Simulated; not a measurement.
A first try at an atomisation energy of CH5FSeSn, SMILES C[Se][SnH2][F], using the program, Python API.

The script, `ch5fsesn.py`:
```python
"""Energy to split CH5FSeSn into its atoms."""

from collections import Counter

import dft as az
from ase import Atoms

BASIS_SET = "def2-SVP"
XC = "r2scan"


def energy(molecule, charge=0, unpaired=0):
    calc = (
        molecule.calculation()
        .basis(gaussian=BASIS_SET)
        .functional(XC)
    )
    if charge:
        calc = calc.charge(charge)
    if unpaired:
        calc = calc.spin("collinear", total=unpaired)
    return calc.run().report()["free_energy_ev"]

atoms = Atoms(["C", "Se", "Sn", "F", "H", "H", "H", "H", "H"], positions=[
    (-0.0883, 1.3078, -0.9246),
    (1.4683, 0.2906, -0.6677),
    (0.1979, -1.3001, 0.8795),
    (-1.1552, -2.1327, -0.0768),
    (-0.9289, 0.7135, -1.4024),
    (-0.4867, 1.7729, 0.0346),
    (0.1169, 2.1971, -1.6178),
    (1.3731, -2.5131, 1.4674),
    (-0.4087, -0.3823, 2.2907),
])
ch5fsesn = az.Crystal.molecule_from_ase(atoms)

# unpaired electrons of the ground-state atoms
unpaired = {"C": 2, "Se": 2, "Sn": 2, "F": 1, "H": 1}
counts = Counter(site.symbol for site in ch5fsesn.cartesian_sites)
atom_energy = {s: energy(az.Crystal.molecule().atom(s, (0, 0, 0)), 0, unpaired[s]) for s in counts}
whole = energy(ch5fsesn, 0, 0)
for s, e in atom_energy.items():
    print(f"{s:2s} x{counts[s]}  {e:14.5f} eV")
print(f"CH5FSeSn: {whole:.5f} eV")
split = sum(counts[s] * e for s, e in atom_energy.items()) - whole
print(f"atomisation energy (no zero-point term): {96.485332 * split:.1f} kJ/mol, {split / sum(counts.values()):.3f} eV an atom")
```

```console
$ python ch5fsesn.py
Traceback (most recent call last):
  File "ch5fsesn.py", line 40, in <module>
    atom_energy = {s: energy(az.Crystal.molecule().atom(s, (0, 0, 0)), 0, unpaired[s]) for s in counts}
                      ~~~~~~^^^^^^^^^^^^^^^^^^^^^^^^^^^^^^^^^^^^^^^^^^^^^^^^^^^^^^^^^^
  File "ch5fsesn.py", line 22, in energy
    return calc.run().report()["free_energy_ev"]
           ~~~~~~~~~~~~~~~~~^^
TypeError: 'dict' object is not callable
$ echo $?
1
```

What is wrong, and how is it mended?

The fault: report is a dict, not a method. The change:

```diff
--- before
+++ after
@@ -21,3 +21,3 @@
         calc = calc.spin("collinear", total=unpaired)
-    return calc.run().report()["free_energy_ev"]
+    return calc.run().report["free_energy_ev"]
```

After the fix:

```console
$ python ch5fsesn.py
C  x1     -1028.24726 eV
Se x1    -65339.65554 eV
Sn x1     -5832.10669 eV
F  x1     -2710.22071 eV
H  x5       -13.58417 eV
CH5FSeSn: -75006.18451 eV
atomisation energy (no zero-point term): 2704.8 kJ/mol, 3.115 eV an atom
```

Caveats:
- Total energies depend on the basis set; only differences at equal settings carry meaning.
- The geometry is a force-field or estimated start, not a minimum of this method, and the basis set is short of its limit. All parts are taken at fixed geometry, without zero-point energy.
- def2 sets replace the cores of elements past krypton by effective core potentials.
- The spin-orbit lowering of heavy atoms is left out.
- Run time: 14 s on 1 thread of Arm Neoverse V2, on a shared host, peak memory 0.24 GiB.
